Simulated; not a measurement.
**ZrTiN2: band edges up the ladder**

Aim: the gap, band edges and levels at named points of ZrTiN2.

Program: an electronic-structure code. Level of theory: DFT PBEsol, scalar-relativistic, plane waves, PAW. These are calculated values, not measurements.

That is the level of the relaxation; later steps name their own.

### 1 The starting structure

Symmetry: Imma, No. 74, orthorhombic system. Conventional cell: a = 6.249 Å, b = 8.838 Å, c = 6.249 Å, α = 90.00°, β = 90.00°, γ = 90.00°. Around Zr (site symmetry 2/m) lie 6 N at 2.21 Å. Around Ti (site symmetry 2/m) lie 6 N at 2.21 Å. Around N (site symmetry 2) lie 3 Ti at 2.21 Å and 3 Zr at 2.21 Å. N (site symmetry mm2) has 4 Ti at 2.21 Å and 2 Zr at 2.21 Å as nearest neighbours. N (site symmetry mm2) has 4 Zr at 2.21 Å and 2 Ti at 2.21 Å as nearest neighbours.

Coordinates:

```cif
data_structure
_symmetry_space_group_name_H-M 'Imma'
_symmetry_Int_Tables_number 74
_cell_length_a 6.2494
_cell_length_b 8.8380
_cell_length_c 6.2494
_cell_angle_alpha 90.000
_cell_angle_beta 90.000
_cell_angle_gamma 90.000
_cell_volume 345.17
loop_
_atom_site_label
_atom_site_type_symbol
_atom_site_symmetry_multiplicity
_atom_site_Wyckoff_symbol
_atom_site_fract_x
_atom_site_fract_y
_atom_site_fract_z
_atom_site_occupancy
Zr1 Zr 4 d 0.75000 0.25000 0.75000 1
Zr2 Zr 4 b 0.50000 0.50000 0.00000 1
Ti1 Ti 4 a 0.50000 0.00000 0.50000 1
Ti2 Ti 4 c 0.25000 0.75000 0.75000 1
N1 N 8 g 0.25000 0.50000 0.75000 1
N2 N 4 e 0.50000 0.25000 0.50000 1
N3 N 4 e 0.50000 0.75000 0.00000 1
```

### 2 Quick check of gap, pressure and forces

Input file input.yaml:

```yaml
crystal:
  lattice:
    - [-4.419, -4.419, 0.0]
    - [0.0, -4.419, 4.419]
    - [-4.419, 0.0, 4.419]
  atoms:
    - { symbol: Zr, position: [0.5, 0.0, 0.0] }
    - { symbol: Zr, position: [0.0, 0.0, 0.0] }
    - { symbol: Zr, position: [0.5, 0.5, 0.0] }
    - { symbol: Ti, position: [0.0, 0.5, 0.0] }
    - { symbol: Ti, position: [0.5, 0.0, 0.5] }
    - { symbol: Zr, position: [0.0, 0.0, 0.5] }
    - { symbol: Ti, position: [0.5, 0.5, 0.5] }
    - { symbol: Ti, position: [0.0, 0.5, 0.5] }
    - { symbol: "N", position: [0.75, 0.25, 0.25] }
    - { symbol: "N", position: [0.25, 0.25, 0.25] }
    - { symbol: "N", position: [0.75, 0.75, 0.25] }
    - { symbol: "N", position: [0.25, 0.75, 0.25] }
    - { symbol: "N", position: [0.75, 0.25, 0.75] }
    - { symbol: "N", position: [0.25, 0.25, 0.75] }
    - { symbol: "N", position: [0.75, 0.75, 0.75] }
    - { symbol: "N", position: [0.25, 0.75, 0.75] }
basis:
  ecutwfc: 420
kpoints:
  mp_grid: { grid: [4, 4, 4] }
hamiltonian:
  xc: pbesol
scf:
  occupations: { method: gaussian, width: 0.1 }
output:
  forces: true
  stress: true
  eigenvalues: true
```

Command:

```console
$ dft run input.yaml --threads 4 --pin off --max-ram 10240MiB --backend cpu --events-out ev --progress --plain --runs-dir out
```

The log of the run, shortened:

```text
Warning: RAYON_NUM_THREADS=4 ignored (pool sized by the plan → 4); use --threads N
[...]
Pseudopotentials: kind: paw
Pseudopotential: Zr, paw, valence charge 12, recommended cutoff 420 eV (normal), Zr.paw
Pseudopotential: Ti, paw, valence charge 12, recommended cutoff 420 eV (normal), Ti.paw
Pseudopotential: N, paw, valence charge 5, recommended cutoff 420 eV (normal), N.paw
Functional definition: PBEsol
[...]
Crystal: 16 atoms, lattice volume = 172.585 Å³
Basis set: ecut = 420 eV, 3383 PW (Γ), exchange–correlation on 90×90×90 points (8 copies of the dense FFT grid, shifted against one another)
Bands: 84, of which v1, the nominal top of the filled ones, is band 68 counted from 1 (67 counted from 0)
[...]
Entropy (-TS):   -0.072520 eV (-4.533 meV/atom)
Fermi energy:    17.218896 eV
[...]
--- Forces (eV/Å), atoms counted from 1 ---
  atom   1  Zr     0.00000000     0.00000000     0.00000000
  atom   2  Zr    -0.00000000    -0.00000000     0.00000000
  atom   3  Zr    -0.00000000    -0.00000000     0.00000000
  atom   4  Ti    -0.00000000    -0.00000000     0.00000000
  atom   5  Ti    -0.00000000    -0.00000000     0.00000000
  atom   6  Zr    -0.00000000    -0.00000000     0.00000000
  atom   7  Ti    -0.00000000    -0.00000000    -0.00000000
  atom   8  Ti    -0.00000000    -0.00000000    -0.00000000
[...]
--- Stress (GPa, compression-positive) ---
       -2.576793       0.568930       0.000000
        0.568930      -2.576793       0.000000
        0.000000       0.000000      -2.175523
  P = ⅓ Tr σ = -2.4430 GPa (-24.430 kbar)
--- Band table (eV; the first three rows and the last of 18) ---
[...]
```

It took 3.6 s on 4 threads of Arm Neoverse V2, shared host; peak memory 0.81 GiB.

From the probe: pressure -2.4 GPa, largest force 1.01 eV/Å, gap on this mesh none (metal). With stress or forces this large, a rough relaxation on a coarse mesh goes ahead of the careful one.

(Part 1 of 3 ends here.)
